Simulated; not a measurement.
# InTe3: a trial structure relaxed, part 3 of 3

Aim: relax InTe3 from this start, AlF3 type (R-3c, No. 167), and see where it ends.

DFT PBE, scalar-relativistic, plane waves, PAW. The steps go on from the part before.

## Step 4: Full relaxation

The input, input.yaml:

```yaml
crystal:
  lattice:
    - [3.804240168, 2.1963790851, 5.0312270157]
    - [-3.804240168, 2.1963790851, 5.0312270157]
    - [0.0, -4.3927581701, 5.0312270157]
  atoms:
    - { symbol: In, position: [0.5, 0.5, 0.5] }
    - { symbol: In, position: [0.0, 0.0, 0.0] }
    - { symbol: Te, position: [0.0398521814, 0.4601478186, 0.75] }
    - { symbol: Te, position: [0.75, 0.0398521814, 0.4601478186] }
    - { symbol: Te, position: [0.4601478186, 0.75, 0.0398521814] }
    - { symbol: Te, position: [0.9601478186, 0.5398521814, 0.25] }
    - { symbol: Te, position: [0.25, 0.9601478186, 0.5398521814] }
    - { symbol: Te, position: [0.5398521814, 0.25, 0.9601478186] }
basis:
  ecutwfc: 420
kpoints:
  mp_grid: { grid: [6, 6, 6] }
hamiltonian:
  xc: pbe
scf:
  occupations: { method: gaussian, width: 0.1 }
output:
  forces: true
  stress: true
  eigenvalues: true
relax:
  adjacent_minimum: "off"
  f_tol: 0.01
  max_steps: 80
  cell: { stress_tol: 0.05 }
```

Output:

```text
Warning: RAYON_NUM_THREADS=1 ignored (pool sized by the plan → 1); use --threads N
Engine: dft, aarch64-unknown-linux-gnu
Pseudopotentials: kind: paw
Pseudopotential: In, paw, valence charge 13, recommended cutoff 420 eV (normal), In.paw
Pseudopotential: Te, paw, valence charge 16, recommended cutoff 420 eV (normal), Te.paw
Functional definition: PBE
  parameter kappa = 0.804
  parameter beta = 0.06672455060314922
  exchange = pbe_x(kappa = kappa, mu = beta*pi^2/3)
  correlation = pbe_c(beta = beta)
Crystal: 8 atoms, lattice volume = 252.232 Å³
Basis set: ecut = 420 eV, 4925 PW (Γ), exchange–correlation on 90×90×90 points (8 copies of the dense FFT grid, shifted against one another)
Bands: 74, of which v1, the nominal top of the filled ones, is band 61 counted from 1 (60 counted from 0)
Symmetry: 12 space group operations
Space group: R-3c (ITA 167), of the structure as read, at distance tolerance 6.3e-5 Å
k-points: 32 of 216
Non-local potential: In, projectors of the file, l = 0: 2, l = 1: 2, l = 2: 2, l = 3: 2
Non-local potential: Te, projectors of the file, l = 0: 2, l = 1: 2, l = 2: 2, l = 3: 2
PAW form: soft (Blöchl's): semilocal exchange-correlation on the pseudo side does not see the compensation charge
PAW one-centre angular grid: In, 590 points (default); XC on 64 Gauss nodes
PAW one-centre angular grid: Te, 590 points (default); XC on 64 Gauss nodes
Initial density: superposition of atomic densities (neutral atoms: chi_scale 0, normalization atom), corrected by the library's trained network
Initial wavefunctions: pseudopotential atomic-orbital guess
Functional: x = pbe(κ = 0.804, μ = 0.2195149727645171), c = pbe(β = 0.06672455060314922)
SCF iter   1: F=—  HF=-53074.889049 eV  |F-HF|=—  |Δ(HF+E_count)|=         —  Δρ=1.44e-3  dr2=6.12e-3  ethr=1.77e-3  ⟨swp⟩=7.0  Hψ=9320  notcnv=0  defer=48
preconditioner: auto → Kerker (q_TF=auto, 2.417 Å⁻¹)  [metal: Δε(μ)=0.006 eV  Ē_g=11.345 eV  σ=0.100 eV  W_gap=0.03  n_scr=56 (ndim 8)  ℏωp=18.4 eV  f_vac=0.004  D(μ)=5.04/eV (n_scr^D=20)]
SCF iter   2: F=—  HF=-53074.882722 eV  |F-HF|=—  |Δ(HF+E_count)|=   6.33e-3  Δρ=9.34e-4  dr2=2.57e-3  ethr=5.02e-6  ⟨swp⟩=2.1  Hψ=4736  notcnv=0  defer=55
SCF iter   3: F=—  HF=-53074.883361 eV  |F-HF|=—  |Δ(HF+E_count)|=   6.39e-4  Δρ=3.89e-4  dr2=6.24e-4  ethr=2.11e-6  ⟨swp⟩=2.8  Hψ=3253  notcnv=0  defer=55
SCF iter   4: F=—  HF=-53074.883474 eV  |F-HF|=—  |Δ(HF+E_count)|=   1.13e-4  Δρ=2.08e-4  dr2=9.59e-5  ethr=5.11e-7  ⟨swp⟩=2.0  Hψ=2682  notcnv=0  defer=55
SCF iter   5: F=—  HF=-53074.883447 eV  |F-HF|=—  |Δ(HF+E_count)|=   2.74e-5  Δρ=4.18e-5  dr2=7.45e-6  ethr=7.86e-8  ⟨swp⟩=3.1  Hψ=4355  notcnv=0  defer=55
SCF iter   6: F=—  HF=-53074.883452 eV  |F-HF|=—  |Δ(HF+E_count)|=   4.95e-6  Δρ=3.54e-5  dr2=2.32e-6  ethr=6.11e-9  ⟨swp⟩=2.0  Hψ=2863  notcnv=0  defer=55
SCF iter   7: F=-53074.883451 eV  HF=-53074.883451 eV  |F-HF|=2.31e-8  |Δ(HF+E_count)|=   8.90e-7  Δρ=4.70e-6  dr2=8.29e-8  ethr=8.20e-11  ⟨swp⟩=9.7  Hψ=13265  notcnv=0
SCF 1 converged in 7 iterations: F = -53074.883451 eV  dr2 = 8.29e-8
relax step   1: F+E_penalty+E_count = -53074.88345060 eV  Δ(F+E_penalty+E_count) = +0.000e0 eV  max|allowed force component| = 1.040e-1 eV/Å  Δτ_max = 0.0000 Å  P = -0.087 GPa  Ω = 252.232 Å³  (7 SCF iters, dr2 threshold 1.00e-7 eV, accepted)
Crystal: 8 atoms, lattice volume = 248.960 Å³
Basis set: ecut = 420 eV, 4883 PW (Γ), exchange–correlation on 90×90×90 points (8 copies of the dense FFT grid, shifted against one another)
Initial density: handed on by an earlier stage of this run
Initial wavefunctions: those handed on with the density
iter 1 solved again at ethr=5.81e-6 eV; its pass at ethr=3.10e-3 eV (dr2=7.09e-3 eV) is discarded
SCF iter   1: F=—  HF=-53074.906106 eV  |F-HF|=—  |Δ(HF+E_count)|=         —  Δρ=1.58e-3  dr2=7.54e-3  ethr=5.81e-6  ⟨swp⟩=2.3  Hψ=11608  notcnv=0
preconditioner: auto → Kerker (q_TF=auto, 2.422 Å⁻¹)  [metal: Δε(μ)=0.021 eV  Ē_g=11.340 eV  σ=0.100 eV  W_gap=0.12  n_scr=56 (ndim 8)  ℏωp=18.5 eV  f_vac=0.000  D(μ)=5.22/eV (n_scr^D=26)]
SCF iter   2: F=—  HF=-53074.904646 eV  |F-HF|=—  |Δ(HF+E_count)|=   1.46e-3  Δρ=8.56e-4  dr2=2.25e-3  ethr=5.81e-6  ⟨swp⟩=2.0  Hψ=4324  notcnv=0
SCF iter   3: F=—  HF=-53074.904208 eV  |F-HF|=—  |Δ(HF+E_count)|=   4.38e-4  Δρ=1.53e-4  dr2=8.53e-5  ethr=1.84e-6  ⟨swp⟩=3.0  Hψ=4418  notcnv=0
SCF iter   4: F=—  HF=-53074.904183 eV  |F-HF|=—  |Δ(HF+E_count)|=   2.52e-5  Δρ=4.65e-5  dr2=7.89e-6  ethr=6.99e-8  ⟨swp⟩=2.0  Hψ=2887  notcnv=0
SCF iter   5: F=—  HF=-53074.904184 eV  |F-HF|=—  |Δ(HF+E_count)|=   1.17e-6  Δρ=1.32e-5  dr2=9.23e-7  ethr=6.46e-9  ⟨swp⟩=2.0  Hψ=3038  notcnv=0
SCF iter   6: F=-53074.904185 eV  HF=-53074.904185 eV  |F-HF|=1.79e-8  |Δ(HF+E_count)|=   2.03e-7  Δρ=4.74e-6  dr2=1.10e-7  ethr=5.54e-10  ⟨swp⟩=7.1  Hψ=9649  notcnv=0
SCF 2 converged in 6 iterations: F = -53074.904185 eV  dr2 = 1.10e-7
relax step   2: F+E_penalty+E_count = -53074.90418456 eV  Δ(F+E_penalty+E_count) = -2.073e-2 eV  max|allowed force component| = 6.154e-4 eV/Å  Δτ_max = 0.0546 Å  P = +0.069 GPa  Ω = 248.960 Å³  energy of the carried Pulay correction = +6.315e-4 eV  (6 SCF iters, dr2 threshold 6.76e-7 eV, accepted)
Crystal: 8 atoms, lattice volume = 249.733 Å³
iter 1 solved again at ethr=9.76e-8 eV; its pass at ethr=3.10e-3 eV (dr2=1.19e-4 eV) is discarded
SCF iter   1: F=—  HF=-53074.904620 eV  |F-HF|=—  |Δ(HF+E_count)|=         —  Δρ=1.01e-4  dr2=3.24e-5  ethr=9.76e-8  ⟨swp⟩=3.0  Hψ=10728  notcnv=0
preconditioner: auto → Kerker (q_TF=auto, 2.421 Å⁻¹)  [metal: Δε(μ)=0.013 eV  Ē_g=11.325 eV  σ=0.100 eV  W_gap=0.07  n_scr=56 (ndim 8)  ℏωp=18.5 eV  f_vac=0.001  D(μ)=5.34/eV (n_scr^D=26)]
SCF iter   2: F=—  HF=-53074.904592 eV  |F-HF|=—  |Δ(HF+E_count)|=   2.84e-5  Δρ=6.28e-5  dr2=1.33e-5  ethr=2.66e-8  ⟨swp⟩=1.0  Hψ=2368  notcnv=0
SCF iter   3: F=—  HF=-53074.904591 eV  |F-HF|=—  |Δ(HF+E_count)|=   6.17e-7  Δρ=1.21e-5  dr2=6.17e-7  ethr=1.09e-8  ⟨swp⟩=2.0  Hψ=2831  notcnv=0
SCF iter   4: F=-53074.904591 eV  HF=-53074.904591 eV  |F-HF|=3.55e-8  |Δ(HF+E_count)|=   1.44e-7  Δρ=4.66e-6  dr2=6.66e-8  ethr=5.61e-11  ⟨swp⟩=6.1  Hψ=10770  notcnv=0
SCF 3 converged in 4 iterations: F = -53074.904591 eV  dr2 = 6.66e-8
relax step   3: F+E_penalty+E_count = -53074.90459113 eV  Δ(F+E_penalty+E_count) = -4.066e-4 eV  max|allowed force component| = 5.190e-3 eV/Å  Δτ_max = 0.0005 Å  P = -0.051 GPa  Ω = 249.733 Å³  energy of the carried Pulay correction = +4.809e-4 eV  (4 SCF iters, dr2 threshold 6.84e-8 eV, accepted)
Crystal: 8 atoms, lattice volume = 249.584 Å³
Basis set: ecut = 420 eV, 4889 PW (Γ), exchange–correlation on 90×90×90 points (8 copies of the dense FFT grid, shifted against one another)
iter 1 solved again at ethr=1.28e-8 eV; its pass at ethr=3.10e-3 eV (dr2=1.56e-5 eV) is discarded
SCF iter   1: F=—  HF=-53074.904770 eV  |F-HF|=—  |Δ(HF+E_count)|=         —  Δρ=5.66e-5  dr2=6.83e-6  ethr=1.28e-8  ⟨swp⟩=3.0  Hψ=10728  notcnv=0
preconditioner: auto → Kerker (q_TF=auto, 2.421 Å⁻¹)  [metal: Δε(μ)=0.001 eV  Ē_g=11.332 eV  σ=0.100 eV  W_gap=0.00  n_scr=56 (ndim 8)  ℏωp=18.5 eV  f_vac=0.001  D(μ)=5.36/eV (n_scr^D=32)]
SCF iter   2: F=—  HF=-53074.904745 eV  |F-HF|=—  |Δ(HF+E_count)|=   2.48e-5  Δρ=3.62e-5  dr2=3.06e-6  ethr=5.60e-9  ⟨swp⟩=1.0  Hψ=2368  notcnv=0
SCF iter   3: F=—  HF=-53074.904745 eV  |F-HF|=—  |Δ(HF+E_count)|=   1.32e-7  Δρ=5.31e-6  dr2=1.05e-7  ethr=2.51e-9  ⟨swp⟩=2.0  Hψ=2798  notcnv=0
SCF iter   4: F=—  HF=-53074.904745 eV  |F-HF|=—  |Δ(HF+E_count)|=   2.95e-8  Δρ=1.78e-6  dr2=1.41e-8  ethr=1.10e-11  ⟨swp⟩=8.5  Hψ=10566  notcnv=0
SCF iter   5: F=-53074.904745 eV  HF=-53074.904745 eV  |F-HF|=1.60e-10  |Δ(HF+E_count)|=   1.92e-9  Δρ=4.20e-7  dr2=5.93e-10  ethr=1.10e-11  ⟨swp⟩=4.0  Hψ=7424  notcnv=0
SCF 4 converged in 5 iterations: F = -53074.904745 eV  dr2 = 5.93e-10
relax step   4: F+E_penalty+E_count = -53074.90474492 eV  Δ(F+E_penalty+E_count) = -1.538e-4 eV  max|allowed force component| = 3.674e-4 eV/Å  Δτ_max = 0.0007 Å  P = -0.006 GPa  Ω = 249.584 Å³  energy of the carried Pulay correction = +5.101e-4 eV  (5 SCF iters, dr2 threshold 1.35e-8 eV, accepted)
Initial wavefunctions: pseudopotential atomic-orbital guess (no wavefunctions were taken with the density)
iter 1 solved again at ethr=2.43e-7 eV; its pass at ethr=3.10e-3 eV (dr2=2.96e-4 eV) is discarded
SCF iter   1: F=—  HF=-53074.903998 eV  |F-HF|=—  |Δ(HF+E_count)|=         —  Δρ=8.31e-5  dr2=4.66e-7  ethr=2.43e-7  ⟨swp⟩=3.6  Hψ=15529  notcnv=0
SCF iter   2: F=—  HF=-53074.904168 eV  |F-HF|=—  |Δ(HF+E_count)|=   1.70e-4  Δρ=4.22e-5  dr2=1.22e-7  ethr=3.82e-10  ⟨swp⟩=2.1  Hψ=4317  notcnv=0
SCF iter   3: F=—  HF=-53074.904236 eV  |F-HF|=—  |Δ(HF+E_count)|=   6.82e-5  Δρ=1.81e-6  dr2=1.09e-9  ethr=9.97e-11  ⟨swp⟩=2.6  Hψ=3747  notcnv=0
SCF iter   4: F=-53074.904236 eV  HF=-53074.904236 eV  |F-HF|=7.28e-12  |Δ(HF+E_count)|=   9.56e-8  Δρ=1.94e-7  dr2=7.49e-11  ethr=1.00e-12  ⟨swp⟩=8.2  Hψ=11039  notcnv=0
SCF 5 converged in 4 iterations: F = -53074.904236 eV  dr2 = 7.49e-11
relax step   5: F+E_penalty+E_count = -53074.90423614 eV  Δ(F+E_penalty+E_count) = +5.088e-4 eV  max|allowed force component| = 3.484e-4 eV/Å  Δτ_max = 0.0000 Å  P = -0.007 GPa  Ω = 249.584 Å³  stress off target by 1.03e-2 GPa  SCF on the basis re-selected at this cell (its energy is not comparable with the rows above)  (4 SCF iters)
basis re-selected at this cell: Δ(F+E_penalty+E_count) = +5.088e-4 eV, ΔP = -0.000 GPa vs the last step (what re-selecting the basis moved, of the pressure what is left beyond the Pulay correction that the steps carried, after the strain that the cell walked since its last selection, with what the two solves' SCF thresholds leave and, on support functions, any second-order correction that the steps lacked; it is no measure of the basis error at this ecutwfc). This SCF's stress stands 1.03e-2 GPa from its target on what of the cell is left free (relax.cell.stress_tol is 5.00e-2 GPa) and its largest allowed force component is 3.48e-4 eV/Å (relax.f_tol is 1.00e-2 eV/Å): within both
SCF converged after 4 iterations
Free energy (F): -53074.904236 eV
Harris-Foulkes:  -53074.904236 eV  (|F-HF|=7.28e-12)
Internal energy: -53074.877434 eV  (E = F + TS)
E sigma→0 (E₀):  -53074.890835 eV
Entropy (-TS):   -0.026802 eV (-3.350 meV/atom)
Fermi energy:    9.101952 eV
--- Per-component energies (eV) ---
  E_band       = -1601.535529
  E_kinetic    = 1563.178811
  E_local      = -9472.931533  (includes V_loc(G=0)·N_el)
  E_nonlocal   = -1127.896949
  E_hartree    = 5569.823034
  E_xc         = -1173.112632
  E_vxc        = -819.009752  (∫ρ·V_xc dr)
  E_paw        = -36282.560545  (= ΣΔE_a)
  E_vpaw       = -2884.521782  (= ΣTr[D̂ρ^β])
  E_aug_tail   = -0.001074  (compensation charges beyond the density's cutoff)
  E_ewald      = -12151.376545
  E_smearing   = -0.026802  (= −TS)
  E_closure    = 0.000000  (closes the sum)
  Σ components = -53074.904236   (vs F -53074.904236, Δ=0.00e0)
--- Forces (eV/Å), atoms counted from 1 ---
  atom   1  In    -0.00000000     0.00000000    -0.00000000
  atom   2  In     0.00000000    -0.00000000     0.00000000
  atom   3  Te     0.00034840     0.00000000     0.00000000
  atom   4  Te    -0.00017420     0.00030172    -0.00000000
  atom   5  Te    -0.00017420    -0.00030172     0.00000000
  atom   6  Te    -0.00034840    -0.00000000    -0.00000000
  atom   7  Te     0.00017420    -0.00030172     0.00000000
  atom   8  Te     0.00017420     0.00030172    -0.00000000
  max |Σ_I F_I| component: 4.66e-18 eV/Å
--- Stress (GPa, compression-positive) ---
       -0.010315       0.000000       0.000000
        0.000000      -0.010315       0.000000
        0.000000       0.000000       0.000816
  P = ⅓ Tr σ = -0.0066 GPa (-0.066 kbar)
--- Band table (eV; the first three rows and the last of 32) ---
  k-point 0: bands = ["-27.8090", "-27.8090", "-27.8089", "-27.7931", "-27.7907", "-27.7907", "-27.7835", "-27.7835", "-27.7834", "-27.7807", "-27.7807", "-27.7799", "-27.7673", "-27.7669", "-27.7669", "-27.7626", "-27.7626", "-27.7605", "-27.7253", "-27.7253", "-27.7244", "-27.7244", "-27.7234", "-27.7227", "-27.7217", "-27.7203", "-27.7201", "-27.7201", "-27.7161", "-27.7161", "-5.5191", "-5.5191", "-5.4393", "-5.4393", "-5.4029", "-5.3978", "-5.3780", "-5.3780", "-5.3658", "-5.3658", "-3.5018", "-1.5715", "-1.5715", "-1.2943", "-1.2943", "-0.7395", "3.0001", "4.5264", "4.5624", "4.5624", "4.9345", "5.0656", "5.1237", "5.1237", "6.7625", "7.9704", "7.9704", "8.4800", "8.4800", "9.5973", "9.5973", "9.7287", "10.5396", "10.5396", "11.0228", "11.1145", "11.5786", "13.9382", "13.9382", "14.1514", "14.5617", "14.5617", "15.5613", "16.1120"]
  k-point 1: bands = ["-27.8090", "-27.8089", "-27.8072", "-27.7928", "-27.7907", "-27.7903", "-27.7840", "-27.7835", "-27.7834", "-27.7825", "-27.7806", "-27.7802", "-27.7673", "-27.7670", "-27.7666", "-27.7626", "-27.7625", "-27.7607", "-27.7253", "-27.7253", "-27.7245", "-27.7244", "-27.7234", "-27.7228", "-27.7216", "-27.7205", "-27.7197", "-27.7197", "-27.7162", "-27.7162", "-5.5138", "-5.5129", "-5.4439", "-5.4438", "-5.4020", "-5.3978", "-5.3772", "-5.3772", "-5.3667", "-5.3667", "-3.4162", "-1.7987", "-1.5989", "-1.3076", "-1.2120", "-0.7556", "3.0234", "4.0567", "4.5455", "4.9701", "5.1589", "5.2465", "5.3127", "5.5206", "7.0151", "7.3223", "7.4678", "8.4255", "8.7034", "9.1269", "9.4596", "10.2546", "10.3811", "10.5650", "10.8599", "11.3457", "11.5264", "13.2527", "13.9352", "14.0108", "14.3734", "14.5394", "15.0055", "15.7455"]
  k-point 2: bands = ["-27.8090", "-27.8090", "-27.8023", "-27.7924", "-27.7910", "-27.7893", "-27.7877", "-27.7854", "-27.7835", "-27.7835", "-27.7804", "-27.7802", "-27.7673", "-27.7672", "-27.7654", "-27.7630", "-27.7622", "-27.7611", "-27.7254", "-27.7253", "-27.7246", "-27.7246", "-27.7232", "-27.7229", "-27.7216", "-27.7210", "-27.7191", "-27.7191", "-27.7164", "-27.7164", "-5.4990", "-5.4967", "-5.4577", "-5.4566", "-5.4002", "-5.3980", "-5.3751", "-5.3751", "-5.3690", "-5.3690", "-3.1629", "-2.2670", "-1.5989", "-1.4036", "-1.0602", "-0.8150", "3.1632", "3.6973", "4.6256", "4.8942", "5.3954", "5.8922", "6.2001", "6.3401", "6.3448", "7.1475", "7.6222", "8.1801", "8.4068", "8.4809", "9.2021", "9.4905", "10.0346", "10.3111", "11.1105", "11.1938", "12.3173", "12.7782", "13.6234", "13.7102", "14.0896", "14.1888", "14.9933", "15.5164"]
  k-point 31: bands = ["-27.7962", "-27.7962", "-27.7951", "-27.7951", "-27.7951", "-27.7951", "-27.7878", "-27.7878", "-27.7870", "-27.7870", "-27.7870", "-27.7870", "-27.7647", "-27.7647", "-27.7647", "-27.7647", "-27.7624", "-27.7624", "-27.7248", "-27.7248", "-27.7248", "-27.7248", "-27.7245", "-27.7245", "-27.7195", "-27.7195", "-27.7179", "-27.7179", "-27.7179", "-27.7179", "-5.4744", "-5.4744", "-5.4744", "-5.4744", "-5.4015", "-5.4015", "-5.3723", "-5.3723", "-5.3723", "-5.3723", "-2.4136", "-2.4136", "-1.5299", "-1.5299", "-1.5299", "-1.5299", "3.1085", "3.1085", "5.7249", "5.7249", "5.7249", "5.7249", "7.1822", "7.1822", "7.6275", "7.6275", "8.1540", "8.1540", "8.1540", "8.1540", "8.8635", "8.8635", "8.8635", "8.8635", "10.4455", "10.4455", "12.9033", "12.9033", "13.2661", "13.2661", "13.2661", "13.2661", "14.6742", "14.6742"]
--- Relaxed structure (4 steps of the walk, 4 accepted, 1 SCFs on fresh bases) ---
  F+E_penalty+E_count = -53074.90423614 eV   max|allowed force component| = 3.484e-4 eV/Å   (the final SCF, on the basis selected at the relaxed cell)
  cell:  # Å, volume = 249.5836 Å³
    - [3.7668924023127097, 2.174816342500419, 5.077605624766327]
    - [-3.7668924023127097, 2.174816342500419, 5.077605624766327]
    - [3.9582168769097975e-33, -4.349632684950378, 5.07760562478794]
  atoms:
    - { symbol: In, position: [0.5000000000000001, 0.5000000000000001, 0.49999999999999994] }
    - { symbol: In, position: [1.899018096347725e-19, 7.233999008635328e-20, -2.622417997187337e-19] }
    - { symbol: Te, position: [0.032714755740615165, 0.46728524425938506, 0.75] }
    - { symbol: Te, position: [0.7500000000000001, 0.03271475574061511, 0.46728524425938495] }
    - { symbol: Te, position: [0.4672852442593851, 0.7500000000000002, 0.032714755740615054] }
    - { symbol: Te, position: [0.9672852442593851, 0.5327147557406153, 0.24999999999999994] }
    - { symbol: Te, position: [0.2500000000000002, 0.9672852442593851, 0.5327147557406151] }
    - { symbol: Te, position: [0.5327147557406153, 0.2500000000000002, 0.9672852442593849] }
```

Run time: 4.2 min. Hardware: 1 thread of an Arm CPU, shared host; peak memory 0.73 GiB.

Relaxation path:

| step | E - E(step 1) (eV/cell) | largest force component (eV/Å) | pressure (GPa) | volume (Å³) |
| --- | --- | --- | --- | --- |
| 1 | 0.0000 | 0.1040 | -0.09 | 252.23 |
| 2 | -0.0207 | 0.0006 | 0.07 | 248.96 |
| 3 | -0.0211 | 0.0052 | -0.05 | 249.73 |
| 4 | -0.0213 | 0.0004 | -0.01 | 249.58 |
| 5 | -0.0208 | 0.0003 | -0.01 | 249.58 |

Step 1 is the start. Step 5 repeats the geometry before it on a plane-wave basis chosen anew for that cell, so its energy need not be comparable with the rows above.

Lengths and angles in the start's conventional setting:

|  | before | after | change |
| --- | --- | --- | --- |
| a (Å) | 7.608 | 7.534 | -1.0 % |
| b (Å) | 7.608 | 7.534 | -1.0 % |
| c (Å) | 15.094 | 15.233 | +0.9 % |
| volume (Å³/atom) | 31.53 | 31.20 | -1.1 % |
| shortest distance (Å) | 2.994 | 3.003 | +0.3 % |
| space group (0.01 Å) | R-3c | R-3c | same |

The run keeps the 12 symmetry operations of the start, so it could not have lowered the symmetry.

## Step 5: Results

The summary covers parts 1 to 3. Changes of volume or cell count from the first structure of part 1.

Formation energies count from the elements, computed with the same settings in runs not shown here.

```
                          quantity                                                                        value
               cell (conventional)  a = 7.534 Å, b = 7.534 Å, c = 15.233 Å, α = 90.00°, β = 90.00°, γ = 120.00°
                       space group                                                               R-3c (No. 167)
                            volume                                                                31.20 Å³/atom
                   gap on the mesh                                                                 none (metal)
formation energy from the elements                                                               +0.069 eV/atom
```

The space group stayed R-3c, and from the first guess the volume went from 33.59 to 31.20 Å³/atom. The formation energy of +0.07 eV/atom is positive, so the elements lie lower than this structure; another structure of the compound can lie lower. The runs treat Te without spin-orbit coupling.
